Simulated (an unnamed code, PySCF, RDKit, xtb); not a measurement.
**Solving C4H9LiO, step by step**

Given the formula C4H9LiO and nothing else, which arrangement of the atoms is the most stable in the gas at 298.15 K, and what are its properties?

Plan: many cheap relaxations first (GFN2-xTB), then density-functional screening, relaxation at PBE0-D3(BJ)/def2-SVP, vibrations and a final energy. The numbers are computed, not measured.

7 further runs of the same task are left out: 7 set aside as unsound or not needed.

## Step 1: Candidates

All bonding patterns within simple valence rules are listed by program: one Lewis structure each, at most two rings and one unusual centre or charged pair. O–O, O–halogen and N–halogen bonds and N–N–N chains are not drawn. That gives 26 candidates.

c060 [Li][C@H](C)CCO; c067 [Li][C@H](C)COC; c070 [Li][CH2]OCCC; c108 [Li][CH2]COCC; c145 [Li][CH2]OC(C)C; c208 [Li][C@H](O)CCC; c216 [Li][CH2][C@H](O)CC; c291 [Li][C@H](CC)OC; c318 [Li][CH2]C(C)(C)O; c346 [Li][CH2]CCCO; c407 [Li][C@H](C)OCC; c466 [Li][O]CC(C)C; c502 [Li][O]CCCC; c531 [Li][C](C)(C)CO; c633 [Li][C@@H](C)[C@H](C)O; c660 [Li][CH2][C@H](C)CO; c709 [Li][C@](C)(O)CC; c756 [Li][C@H](CC)CO; c792 [Li][O][C@H](C)CC; c843 [Li][C@H](C)[C@H](C)O; c850 [Li][C](C)(C)OC; c892 [Li][CH2][C@H](C)OC; c915 [Li][CH2]C[C@H](C)O; c918 [Li][C@H](O)C(C)C; c953 [Li][O]C(C)(C)C; c973 [Li][CH2]CCOC.

Candidates are built by distance geometry, with a force field where one applies, in up to four conformers (letters a to d).

## Step 2: First filter: tight binding

All 71 starts are relaxed the same way. One of them, c531b (enumerated, embedded by distance geometry and UFF), in full:

start.xyz reads:

```xyz
15
c531b
C      1.142014     0.533705     1.248155
C      0.037968    -0.144195     0.401842
C      1.875024    -0.607728     2.001160
C      2.116882     1.257287     0.328030
Li     0.297604     1.767579     2.609800
O      1.522624     2.454613    -0.195726
H     -0.692298    -0.698413     1.007727
H      0.408185    -0.743619    -0.450755
H     -0.552347     0.711457    -0.128807
H      1.134096    -1.180492     2.602583
H      2.409879    -1.286680     1.295772
H      2.656038    -0.108313     2.664527
H      2.996622     1.695616     1.003875
H      2.597632     0.650447    -0.445323
H      1.157564     2.182094    -1.102990
```

On the command line:

```console
$ xtb start.xyz --gfn 2 --opt
```

The log of the run, shortened:

```text
* xtb version 6.7.1
[...]
          :  # basis functions                  33          :
[...]
          :  # electrons                        32          :
[...]
          :  Hamiltonian                  GFN2-xTB          :
[...]
          :  net charge                          0          :
          :  unpaired electrons                  0          :
[...]
   *** convergence criteria satisfied after 13 iterations ***
[...]
   *** GEOMETRY OPTIMIZATION CONVERGED AFTER 37 ITERATIONS ***
[...]
   *** convergence criteria satisfied after 3 iterations ***
[...]
         ::                     SUMMARY                     ::
         :::::::::::::::::::::::::::::::::::::::::::::::::::::
         :: total energy             -17.457421679535 Eh    ::
         :: gradient norm              0.000592684970 Eh/a0 ::
         :: HOMO-LUMO gap              2.934941143295 eV    ::
         ::.................................................::
         :: SCC energy               -17.660149537541 Eh    ::
         :: -> isotropic ES            0.047317709148 Eh    ::
         :: -> anisotropic ES          0.008243761494 Eh    ::
         :: -> anisotropic XC          0.004670943866 Eh    ::
         :: -> dispersion             -0.008297822598 Eh    ::
         :: repulsion energy           0.202727858006 Eh    ::
         :: add. restraining           0.000000000000 Eh    ::
         :: total charge               0.000000000000 e     ::
         :::::::::::::::::::::::::::::::::::::::::::::::::::::
[...]
        16        2.0000           -0.2859939              -7.7823 (HOMO)
        17                         -0.1781368              -4.8473 (LUMO)
[...]
          | TOTAL ENERGY              -17.457421679535 Eh   |
          | GRADIENT NORM               0.000592684970 Eh/α |
          | HOMO-LUMO GAP               2.934941143295 eV   |
           -------------------------------------------------
[...]
```

## Step 3: The minima found

71 of the 71 relaxations converged; 7 ended on a minimum already found. 64 distinct structures remain, the lowest 22 here:

```
label  start                       SMILES after     spin  energy (kcal/mol)           note
c953a  drawn                    [Li][O]C(C)(C)C  singlet                0.0               
c792a  drawn                  [Li][O][C@H](C)CC  singlet                4.2               
c792b  drawn                  [Li][O][C@H](C)CC  singlet                4.3               
c792c  drawn                  [Li][O][C@H](C)CC  singlet                5.0               
c466a  drawn                      [Li][O]CC(C)C  singlet                6.5               
c466b  drawn                      [Li][O]CC(C)C  singlet                7.0               
c502b  drawn                        [Li][O]CCCC  singlet                7.6               
c502a  drawn                        [Li][O]CCCC  singlet                7.7               
c502c  drawn                        [Li][O]CCCC  singlet                8.3               
c318c  drawn   [CH3][C]1([CH3])[CH2][Li][OH]1 ‡  singlet               38.3  bonds changed
c709b  drawn   [CH3][CH2][C]1([CH3])[Li][OH]1 ‡  singlet               42.0  bonds changed
c216a  drawn    [CH3][CH2][CH]1[CH2][Li][OH]1 ‡  singlet               42.6  bonds changed
c633a  drawn     [CH3][CH]1[Li][OH][CH]1[CH3] ‡  singlet               43.2  bonds changed
c709c  drawn   [CH3][CH2][C]1([CH3])[Li][OH]1 ‡  singlet               43.4  bonds changed
c843b  drawn     [CH3][CH]1[Li][OH][CH]1[CH3] ‡  singlet               45.0  bonds changed
c892b  drawn     [CH3][CH]1[CH2][Li][O]1[CH3] ‡  singlet               45.1  bonds changed
c709a  drawn   [CH3][CH2][C]1([CH3])[Li][OH]1 ‡  singlet               45.2  bonds changed
c108a  drawn    [CH3][CH2][O]1[Li][CH2][CH2]1 ‡  singlet               45.4  bonds changed
c843c  drawn     [CH3][CH]1[Li][OH][CH]1[CH3] ‡  singlet               45.5  bonds changed
c531b  drawn   [CH3][C]1([CH3])[Li][OH][CH2]1 ‡  singlet               45.6  bonds changed
c915c  drawn  [CH3][CH]12[CH2][CH2][Li]1[OH]2 ‡  singlet               46.0  bonds changed
c918a  drawn   [CH3][CH]([CH3])[CH]1[Li][OH]1 ‡  singlet               46.0  bonds changed
```

‡ marks the bonded skeleton alone, with all bonds drawn single: no Lewis structure was assigned that passes a check against the bond lengths.

## Step 4: Second filter: single points

A choice of the minima (the low ones first, few conformers of a pattern, up to a cap) and the lowest that fell apart get a single point at r2SCAN-D4/def2-SVP on the tight-binding geometry, and one at HF/STO-3G for comparison. The lowest singlets are also tried as triplets at the same geometry (label ending in t). Within 25 kcal/mol but not screened, among others: c792c, c502c. The first, c953a:

input.yaml reads:

```yaml
basis:
  gaussian: {orbitals: def2-SVP}
crystal:
  periodic: [false, false, false]
  atoms:
    - symbol: C
      position_ang: [0.530759, -0.006839, 1.444953]
    - symbol: C
      position_ang: [0.682273, 1.520661, 1.339480]
    - symbol: C
      position_ang: [-0.952363, -0.377035, 1.268168]
    - symbol: C
      position_ang: [1.348762, -0.669756, 0.322358]
    - symbol: Li
      position_ang: [1.482056, -0.913348, 4.046095]
    - symbol: O
      position_ang: [0.980904, -0.440913, 2.674746]
    - symbol: H
      position_ang: [0.107322, 1.995388, 2.131615]
    - symbol: H
      position_ang: [0.331691, 1.881419, 0.376088]
    - symbol: H
      position_ang: [1.729201, 1.789099, 1.463957]
    - symbol: H
      position_ang: [-1.323211, -0.050737, 0.299746]
    - symbol: H
      position_ang: [-1.066698, -1.455956, 1.351635]
    - symbol: H
      position_ang: [-1.538157, 0.094437, 2.054306]
    - symbol: H
      position_ang: [2.397898, -0.405228, 0.435382]
    - symbol: H
      position_ang: [1.254624, -1.750811, 0.399080]
    - symbol: H
      position_ang: [1.001298, -0.348382, -0.656093]
hamiltonian: {xc: r2scan, dispersion: d4}
scf: {lower_state_search: "off"}
```

On the command line:

```console
$ dft run input.yaml --threads 2 --pin off --max-ram 4350MiB --events-out events.jsonl --progress --plain --runs-dir runs
```

The log of the run, shortened:

```text
Warning: RAYON_NUM_THREADS=2 ignored (pool sized by the plan → 2); use --threads N
Functional definition: r2SCAN
  name "r2SCAN"
[...]
1433 factors; their error is unknown
[...]
mean field -6538.96914698 eV, -240.3026838792 hartree, gradient 6.2e-6 eV, S^2 0.000000; 0 other end points of the search recorded, 0 dependent functions left out
reference -6538.96916202 eV, -240.3026844318 hartree; 22, 22 occupied and 102, 102 virtual orbitals, 1433 factors
Total energy: -6539.05125589 eV, -240.3057013258 hartree
Checks for a lower state left out: stability, starts, cluster_reference, orbital_swaps, neighbouring_geometries, increment
```

Wall time 2.7 s (2 threads of Intel Xeon at 2.70GHz, shared host).

Relative energies in kcal/mol, each column from its lowest structure that stays in one piece:

```
 label             SMILES     spin  GFN2-xTB  HF/STO-3G  r2SCAN-D4/def2-SVP
 c953a    [Li][O]C(C)(C)C  singlet       0.0        0.0                 0.0
 c792a  [Li][O][C@H](C)CC  singlet       4.2        3.5                 3.2
 c792b  [Li][O][C@H](C)CC  singlet       4.3        3.8                 4.0
 c466b      [Li][O]CC(C)C  singlet       7.0        7.6                 5.7
 c466a      [Li][O]CC(C)C  singlet       6.5        6.2                 5.9
 c502b        [Li][O]CCCC  singlet       7.6        6.8                 7.4
 c502a        [Li][O]CCCC  singlet       7.7        5.6                 7.8
c953at    [Li][O]C(C)(C)C  triplet         –          –                89.9
c792at  [Li][O][C@H](C)CC  triplet         –          –                92.9
```

## Step 5: A second chance for lost patterns

Some ordinary bonding patterns rearranged or fell apart under GFN2-xTB. Their starts are relaxed at r2SCAN-D4/def2-SVP instead (label ending in r). The first, c060ar:

input.yaml reads:

```yaml
crystal:
  periodic: [false, false, false]
  atoms:
    - symbol: C
      position_ang: [0.106183, 0.841599, 2.150432]
    - symbol: C
      position_ang: [-0.011203, 2.336865, 2.118947]
    - symbol: C
      position_ang: [-0.028007, 0.216712, 0.787265]
    - symbol: C
      position_ang: [0.063868, -1.280328, 0.826630]
    - symbol: Li
      position_ang: [-1.436488, 0.066403, 3.332136]
    - symbol: O
      position_ang: [-1.025462, -1.816300, 1.538212]
    - symbol: H
      position_ang: [1.085213, 0.557786, 2.652057]
    - symbol: H
      position_ang: [0.803816, 2.781008, 1.497641]
    - symbol: H
      position_ang: [-0.984263, 2.628325, 1.668418]
    - symbol: H
      position_ang: [0.052485, 2.715081, 3.155865]
    - symbol: H
      position_ang: [0.842759, 0.579598, 0.134764]
    - symbol: H
      position_ang: [-0.966101, 0.501488, 0.290516]
    - symbol: H
      position_ang: [0.073539, -1.700085, -0.197814]
    - symbol: H
      position_ang: [1.017383, -1.624682, 1.334239]
    - symbol: H
      position_ang: [-0.944240, -2.787864, 1.532048]
basis:
  gaussian:
    orbitals: def2-SVP
hamiltonian:
  xc: r2scan
  dispersion: d4
scf:
  lower_state_search: off
relax:
  f_tol: 0.01
```

On the command line:

```console
$ dft run input.yaml --threads 2 --pin off --max-ram 4350MiB --events-out events.jsonl --progress --plain --runs-dir runs
```

The log of the run, shortened:

```text
Warning: RAYON_NUM_THREADS=2 ignored (pool sized by the plan → 2); use --threads N
[...]
Functional definition: r2SCAN
  name "r2SCAN"
[...]
1433 factors; their error is unknown
[...]
mean field -6536.56855918 eV, -240.2144639047 hartree, gradient 3.5e-6 eV, S^2 0.000000; 0 other end points of the search recorded, 0 dependent functions left out
[...]
reference -6536.56858018 eV, -240.2144646762 hartree; 22, 22 occupied and 102, 102 virtual orbitals, 1433 factors
[...]
Atom 11 at    -0.889399     0.538610     0.285438 Å, force     0.001335    -0.001988     0.000374 eV/Å
Atom 12 at    -0.040030    -1.717851    -0.156374 Å, force     0.000566    -0.001615    -0.001317 eV/Å
Atom 13 at     1.028334    -1.634266     1.285732 Å, force    -0.001003    -0.002191     0.000543 eV/Å
Atom 14 at    -1.078978    -2.726323     1.600006 Å, force    -0.000366     0.002158     0.000260 eV/Å
Dipole moment:    -0.518795    -1.132963     0.153215 e Å
Checks for a lower state left out: stability, starts, cluster_reference, orbital_swaps, neighbouring_geometries, increment
```

Wall time 31 s (2 threads of Intel Xeon at 2.70GHz, shared host).

Energies at r2SCAN-D4/def2-SVP after that relaxation, from the lowest structure of the screen (which was not relaxed at this level):

```
 label                                SMILES     spin  energy (kcal/mol)
c060ar       [CH3][CH]1[Li][OH][CH2][CH2]1 ‡  singlet               39.7
c070ar                         [Li][CH2]OCCC  singlet               63.7
c208ar  [OH][CH]1[CH2][CH2][CH2]2[H][Li]12 ‡  singlet               60.8
```

‡ marks the bonded skeleton alone, with all bonds drawn single: no Lewis structure was assigned that passes a check against the bond lengths.

## Step 6: Relaxing the best candidates

6 candidates are relaxed at PBE0-D3(BJ)/def2-SVP (chosen among the lowest in one piece). The first, c953a:

input.yaml reads:

```yaml
crystal:
  periodic: [false, false, false]
  atoms:
    - {symbol: C, position_ang: [0.530759, -0.006839, 1.444953]}
    - {symbol: C, position_ang: [0.682273, 1.520661, 1.339480]}
    - {symbol: C, position_ang: [-0.952363, -0.377035, 1.268168]}
    - {symbol: C, position_ang: [1.348762, -0.669756, 0.322358]}
    - {symbol: Li, position_ang: [1.482056, -0.913348, 4.046095]}
    - {symbol: O, position_ang: [0.980904, -0.440913, 2.674746]}
    - {symbol: H, position_ang: [0.107322, 1.995388, 2.131615]}
    - {symbol: H, position_ang: [0.331691, 1.881419, 0.376088]}
    - {symbol: H, position_ang: [1.729201, 1.789099, 1.463957]}
    - {symbol: H, position_ang: [-1.323211, -0.050737, 0.299746]}
    - {symbol: H, position_ang: [-1.066698, -1.455956, 1.351635]}
    - {symbol: H, position_ang: [-1.538157, 0.094437, 2.054306]}
    - {symbol: H, position_ang: [2.397898, -0.405228, 0.435382]}
    - {symbol: H, position_ang: [1.254624, -1.750811, 0.399080]}
    - {symbol: H, position_ang: [1.001298, -0.348382, -0.656093]}
basis:
  gaussian: {orbitals: def2-SVP}
scf: {lower_state_search: "off"}
relax: {f_tol: 0.003}
hamiltonian: {xc: {name: PBE0}, dispersion: d3bj}
```

On the command line:

```console
$ dft run input.yaml --threads 2 --pin off --max-ram 4350MiB --events-out events.jsonl --progress --plain --runs-dir runs
```

The log of the run, shortened:

```text
Warning: RAYON_NUM_THREADS=2 ignored (pool sized by the plan → 2); use --threads N
[...]
Functional definition: PBE0
  name "PBE0"
[...]
1445 factors; integrals over basis functions are off by at most 3.3e-4 eV
[...]
mean field -6534.98077388 eV, -240.1561138711 hartree, gradient 4.7e-6 eV, S^2 0.000000; 0 other end points of the search recorded, 0 dependent functions left out
[...]
Atom 11 at    -1.545637     0.089363     2.070853 Å, force     0.000449    -0.000100    -0.000153 eV/Å
Atom 12 at     2.413526    -0.414683     0.444038 Å, force    -0.000396    -0.000026     0.000222 eV/Å
Atom 13 at     1.252582    -1.764796     0.396573 Å, force    -0.000008     0.000371     0.000229 eV/Å
Atom 14 at     1.026895    -0.357760    -0.683181 Å, force    -0.000054     0.000039    -0.000141 eV/Å
Dipole moment:     0.354815    -0.339016     0.968768 e Å
Checks for a lower state left out: stability, starts, cluster_reference, orbital_swaps, neighbouring_geometries, increment
```

Wall time 30 s (2 threads of Intel Xeon at 2.70GHz, shared host).

Energy change by step (eV): 0.0000, -0.0470, -0.0556, -0.0557, -0.0557, -0.0557.

After the run. Bond lengths: C1–C2 1.536 Å, C1–C3 1.536 Å, C1–C4 1.536 Å, C1–O6 1.370 Å, Li5–O6 1.578 Å, C2–H7 1.102 Å, C2–H8 1.102 Å, C2–H9 1.102 Å, C3–H10 1.102 Å, C3–H11 1.102 Å, C3–H12 1.102 Å, C4–H13 1.102 Å, C4–H14 1.102 Å, C4–H15 1.102 Å. Some angles: C2–C1–C3 109.2°, C2–C1–C4 109.2°, C2–C1–O6 109.8°, C3–C1–C4 109.2°, C3–C1–O6 109.8°, C4–C1–O6 109.8°, C1–O6–Li5 180.0°, C1–C2–H7 109.6°, C1–C2–H8 112.7°, C1–C2–H9 109.6°.

(Part 1 of 3 ends here.)
